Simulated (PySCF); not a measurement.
# C2H9BSi (SMILES CB(C)[SiH3]) at MP2/def2-SVPD

Aim: the vertical singlet–triplet gap of C2H9BSi at MP2/def2-SVPD, from 2 runs. Input form: a Python script.

The calculation is run with PySCF 2.14.0.

### 1 The structure to begin with

The species is C2H9BSi (13 atoms), meant as a singlet with charge 0. As SMILES, `CB(C)[SiH3]`. Geometry: relaxed at PBE0-D4/def2-TZVP.

Bond lengths: C1–B2 1.561 Å, B2–C3 1.560 Å, B2–Si4 2.032 Å, C1–H5 1.092 Å, C1–H6 1.103 Å, C1–H7 1.094 Å, C3–H8 1.093 Å, C3–H9 1.103 Å, C3–H10 1.094 Å, Si4–H11 1.495 Å, Si4–H12 1.491 Å, Si4–H13 1.493 Å. Some angles: C1–B2–C3 120.7°, C1–B2–Si4 118.6°, C3–B2–Si4 120.7°, B2–C1–H5 115.9°, B2–C1–H6 104.3°, B2–C1–H7 114.1°, B2–C3–H8 114.8°, B2–C3–H9 105.1°, B2–C3–H10 114.5°, B2–Si4–H11 108.5°.

### 2 A single-point energy at MP2/def2-SVPD

File job.py:

```python
from pyscf import gto, mp

mol = gto.M(
    atom='''
C     -0.067652     2.811346    -1.321863
B      0.193697     0.262861     0.139651
C      2.151453    -0.023622     2.326253
Si    -2.011802    -2.696828    -0.916328
H     -0.759481     2.670561    -3.261100
H     -1.536158     3.857498    -0.275522
H      1.626865     3.994125    -1.265172
H      1.544851    -1.246274     3.875450
H      3.782854    -0.997586     1.470774
H      2.864447     1.763870     3.079876
H     -0.898565    -3.858821    -3.238802
H     -2.232900    -4.736221     1.015539
H     -4.619058    -1.866671    -1.600598
''',
    verbose=3,
    max_memory=1860,
    charge=0,
    unit='bohr',
    basis='def2-svpd',
)

mf = mol.RHF()
mf.conv_tol = 1e-10
mf.kernel()
if not mf.converged:
    mf = mf.newton().run(mf.mo_coeff, mf.mo_occ)

pt = mp.MP2(mf, frozen=8).run()
e_tot = pt.e_tot
print('Final energy', e_tot)
```

Started as:

```sh
$ OMP_NUM_THREADS=1 python job.py
```

The program printed:

```text
converged SCF energy = -394.422100637033
E(RMP2) = -394.921920057179  E_corr = -0.499819420145838
E(SCS-RMP2) = -394.93511255734  E_corr = -0.513011920307512
Final energy -394.92192005717874
```

Run time: 11 s. Hardware: 1 thread of Arm Neoverse V1, shared host; peak memory 0.85 GiB.

### 3 The triplet, same level

job.py, as its differences from that of step 2:

```diff
@@ -18,6 +18,6 @@
 ''',
-    verbose=3,
+    unit='bohr',
+    spin=2,
+    verbose=4,
     max_memory=1860,
-    charge=0,
-    unit='bohr',
     basis='def2-svpd',
@@ -25,3 +25,3 @@
 
-mf = mol.RHF()
+mf = mol.UHF()
 mf.conv_tol = 1e-10
@@ -32,3 +32,3 @@
 pt = mp.MP2(mf, frozen=8).run()
-e_tot = pt.e_tot
-print('Final energy', e_tot)
+etot = pt.e_tot
+print('E = %.10f Eh' % etot)
```

Started as:

```sh
$ OMP_NUM_THREADS=1 python job.py
```

The program printed:

```text
PySCF version 2.14.0

[... 48 lines left out ...]
WARN: HOMO 0.00232091740593932 >= LUMO -0.256678774258456
[... 62 lines left out ...]
converged SCF energy = -394.277563188003  <S^2> = 2.0116872  2S+1 = 3.0077814
[... 1 line left out ...]
******** <class 'pyscf.mp.ump2.UMP2'> ********
nocc = (np.int64(13), np.int64(11)), nmo = (148, 148)
frozen orbitals 8
E(UMP2) = -394.770070854249  E_corr = -0.492507666246532
E(SCS-UMP2) = -394.778746019546  E_corr = -0.501182831542725
E_corr(same-spin) = -0.103645809176669
E_corr(oppo-spin) = -0.388861857069863
E = -394.7700708542 Eh
```

It took 42 s on 1 thread of Arm Neoverse V1, shared host; peak memory 1.3 GiB.

### 4 Summary of results

At MP2/def2-SVPD, 8 core orbitals frozen:

| quantity | value |
| --- | --- |
| singlet: total energy | -394.92192 Eh |
| singlet: dipole moment (Hartree–Fock density) | 1.28 D |
| singlet: HOMO energy (Hartree–Fock orbitals) | -10.51 eV |
| singlet: LUMO energy (Hartree–Fock orbitals) | 1.99 eV |
| singlet: HOMO–LUMO gap (Hartree–Fock orbitals) | 12.50 eV |
| singlet: correlation energy (8 core orbitals frozen) | -499.8 mEh |
| triplet: total energy | -394.77007 Eh |
| triplet: dipole moment (Hartree–Fock density) | 0.99 D |
| triplet: HOMO energy (Hartree–Fock orbitals) (highest over α and β) | -6.41 eV |
| triplet: LUMO energy (Hartree–Fock orbitals) (lowest over α and β) | -1.16 eV |
| triplet: correlation energy (8 core orbitals frozen) | -492.5 mEh |
| triplet: ⟨S²⟩ of the reference determinant | 2.012 |
| vertical energy of the triplet above the singlet | 4.132 eV |

In words: At this shape the triplet lies 4.13 eV (95 kcal/mol) above the singlet.
